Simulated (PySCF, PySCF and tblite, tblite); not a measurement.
# C6H12FN: a path driven as rotation about a bond, and NMR exchange, part 3 of 3

PySCF and tblite. Atoms count from 0. Earlier steps stand in the parts before.

### Step 15. Single-point energy, saddle of leg 1: PBE0/pcSseg-1 in dichloromethane

What the job is given:

```
{"job": {"kind": "sp", "xc": "PBE0", "basis": "pcSseg-1", "solvent": "dichloromethane", "pop": false}, "charge": 0, "multiplicity": 1}
C      2.966641     0.083815     0.655242
C      2.100453    -0.212637    -0.568275
C      0.657637    -0.316810    -0.191068
C     -0.320901     0.429881    -0.675303
F     -0.048931     1.380630    -1.615798
N     -1.691454     0.400700    -0.364721
C     -2.362046    -0.823905    -0.752647
C     -1.999208     0.818220     0.988557
H      2.853887    -0.698194     1.403423
H      2.678186     1.032524     1.102072
H      4.014314     0.140567     0.370494
H      2.419953    -1.160582    -1.011304
H      2.228718     0.572817    -1.313612
H      0.403876    -1.056831     0.554377
H     -2.108761    -1.056461    -1.785098
H     -3.437846    -0.665705    -0.682560
H     -2.090889    -1.680913    -0.118533
H     -1.698870     0.077529     1.744391
H     -1.490416     1.757700     1.195305
H     -3.074343     0.977655     1.065059
```

Standard output:

```text
coarse grid: 16104 points
cycle   1  E = -389.8129117107  dE =  8.664e-01  |g| = 5.744e-01  |ddm| = 3.773e+00
cycle   2  E = -389.7691543898  dE =  4.376e-02  |g| = 7.651e-01  |ddm| = 9.183e-01
cycle   3  E = -389.8804996905  dE = -1.113e-01  |g| = 8.891e-02  |ddm| = 5.294e-01
cycle   4  E = -389.8821267937  dE = -1.627e-03  |g| = 3.746e-02  |ddm| = 1.090e-01
cycle   5  E = -389.8824377599  dE = -3.110e-04  |g| = 9.671e-03  |ddm| = 3.591e-02
cycle   6  E = -389.8824546780  dE = -1.692e-05  |g| = 3.519e-03  |ddm| = 9.807e-03
cycle   7  E = -389.8824572752  dE = -2.597e-06  |g| = 6.566e-04  |ddm| = 2.972e-03
final grid: 154312 points
cycle   8  E = -389.9358510441  dE = -5.153e-05  |g| = 9.402e-03  |ddm| = 3.662e-02
cycle   9  E = -389.9358448399  dE =  6.204e-06  |g| = 1.115e-02  |ddm| = 1.733e-02
cycle  10  E = -389.9358729902  dE = -2.815e-05  |g| = 1.486e-03  |ddm| = 9.258e-03
cycle  11  E = -389.9358733398  dE = -3.496e-07  |g| = 1.883e-04  |ddm| = 1.261e-03
cycle  12  E = -389.9358733449  dE = -5.169e-09  |g| = 9.152e-05  |ddm| = 2.280e-04
cycle  13  E = -389.9358733469  dE = -1.931e-09  |g| = 2.546e-05  |ddm| = 8.994e-05
cycle  14  E = -389.9358733470  dE = -1.363e-10  |g| = 9.279e-06  |ddm| = 2.850e-05
converged SCF energy = -389.9358733470
```

It took 45 s on 1 thread of Intel Xeon at 2.50GHz, shared host; peak memory 0.78 GiB.

This run: HOMO -6.71 eV, LUMO 0.65 eV; dipole 2.82 D.

### Step 16. Second level: PBE0/pcSseg-1 + D3(BJ), IEF-PCM dichloromethane

What the job is given:

```
{"job": {"smiles": "CC/C=C(\\F)N(C)C", "charge": 0, "mult": 1, "motion": "rotation", "what": "enamine", "atoms": [3, 5], "drives": [{"terms": [["t", [2, 3, 5, 6], 0.25], ["t", [2, 3, 5, 7], 0.25], ["t", [4, 3, 5, 6], 0.25], ["t", [4, 3, 5, 7], 0.25]], "by": 180, "n": 12}], "flip": [3, 5], "study": "path", "level": {"kind": "nmr", "xc": "PBE0", "basis": "pcSseg-1", "wide": true, "solvent": "dichloromethane"}, "fields": [100, 400, 700], "first": 5, "seed": 868, "kind": "pathvar"}, "charge": 0, "multiplicity": 1}
C      3.065946     0.595581     0.553999
C      2.175705    -0.432797    -0.144348
C      0.760703    -0.344197     0.340555
C     -0.274480    -0.015383    -0.428059
F     -0.075725     0.181618    -1.759618
N     -1.583151     0.242807    -0.071920
C     -2.631962    -0.210510    -0.962234
C     -1.916589     0.163639     1.328252
H      3.048381     0.446434     1.631762
H      2.717798     1.603579     0.340403
H      4.093455     0.503858     0.209737
H      2.563643    -1.435206     0.061248
H      2.208004    -0.271965    -1.222320
H      0.602493    -0.531372     1.388899
H     -2.314559    -0.094291    -1.995348
H     -3.519729     0.401171    -0.799738
H     -2.891141    -1.262821    -0.786250
H     -1.911766    -0.866516     1.708694
H     -1.208287     0.757394     1.903263
H     -2.913886     0.579655     1.466737
```

Standard output:

```text
stationary points (kcal/mol above the start)
  n  kind          group   xTB      DFT    lowest mode
  0  minimum      C1       0.00     0.00      41.1
  1  saddle       C1       5.19     4.97     -83.6
  2  saddle       C1       2.74     2.71     -28.3
  3  minimum      C1       0.11     0.02      40.1

GFN2-xTB energies: T/K, barrier G, reaction G (kcal/mol), k forward, k back (1/s)
 150.00     2.48     0.09    7.6e+08   1.02e+09
 200.00     2.57     0.08   6.48e+09      8e+09
 250.00     2.67     0.08   2.42e+10   2.84e+10
 298.15     2.78     0.08   5.78e+10   6.59e+10
 350.00     2.91     0.07   1.15e+11   1.28e+11
 400.00     3.04     0.07   1.92e+11    2.1e+11
 500.00     3.31     0.07   4.05e+11   4.33e+11

PBE0/pcSseg-1 + D3(BJ) energies: T/K, barrier G, reaction G (kcal/mol), k forward, k back (1/s)
 150.00     2.42    -0.01   9.19e+08   9.02e+08
 200.00     2.51    -0.01   7.47e+09   7.31e+09
 250.00     2.62    -0.01    2.7e+10   2.63e+10
 298.15     2.72    -0.02    6.3e+10   6.14e+10
 350.00     2.85    -0.02   1.23e+11    1.2e+11
 400.00     2.98    -0.02   2.02e+11   1.96e+11
 500.00     3.25    -0.03   4.16e+11   4.05e+11

PBE0/pcSseg-1 + D3(BJ), IEF-PCM dichloromethane energies: T/K, barrier G, reaction G (kcal/mol), k forward, k back (1/s)
 150.00     2.45    -0.00   8.46e+08   8.39e+08
 200.00     2.54    -0.01   7.04e+09   6.94e+09
 250.00     2.64    -0.01   2.59e+10   2.54e+10
 298.15     2.75    -0.01   6.14e+10   6.02e+10
 350.00     2.88    -0.02   1.22e+11   1.19e+11
 400.00     3.00    -0.02   2.02e+11   1.98e+11
 500.00     3.28    -0.02   4.25e+11   4.15e+11
```

Wall time 10 min (1 thread of Intel Xeon at 2.50GHz, shared host); peak memory 1.1 GiB. This counts the runs that the step sums up.

Barriers by level (kcal/mol; entropies in cal/(mol K)). Zero-point and thermal terms come from xTB in every row. ΔG‡ leaves symmetry out; the rate counts one path and all 2 saddles; effective ΔG‡, where given, is the barrier that would give that rate by Eyring's equation alone:

```
                                          level   ΔE‡  with zero-point   ΔH‡   ΔS‡  ΔG‡ (298 K)  ΔE of reaction  k at 298 K (1/s)  effective ΔG‡
                                       GFN2-xTB  2.74             2.30  1.85  -3.1         2.78            0.11           5.8e+10           2.77
                         PBE0/pcSseg-1 + D3(BJ)  2.68             2.25  1.79  -3.1         2.72            0.02           6.3e+10           2.72
PBE0/pcSseg-1 + D3(BJ), IEF-PCM dichloromethane  2.71             2.27  1.81  -3.1         2.75            0.02           6.1e+10           2.74
```

### Step 17. Outcome

This closing draws on all 3 parts.

| quantity | value |
| --- | --- |
| barrier (PBE0/pcSseg-1 + D3(BJ)) | ΔE‡ 2.7, ΔG‡(298 K) 2.7 kcal/mol |
| barrier (GFN2-xTB) | ΔE‡ 2.7 kcal/mol |
| rate at 298 K | 6.3e+10 s⁻¹ |
| end of the path | 0.0 kcal/mol from the start |

In words: The barrier is 2.7 kcal/mol at the DFT level (xTB: 2.7); with thermal terms and the count of paths the DFT value gives a rate of 6.3e+10 s⁻¹ at 298 K. An error of 1.4 kcal/mol changes that rate tenfold.
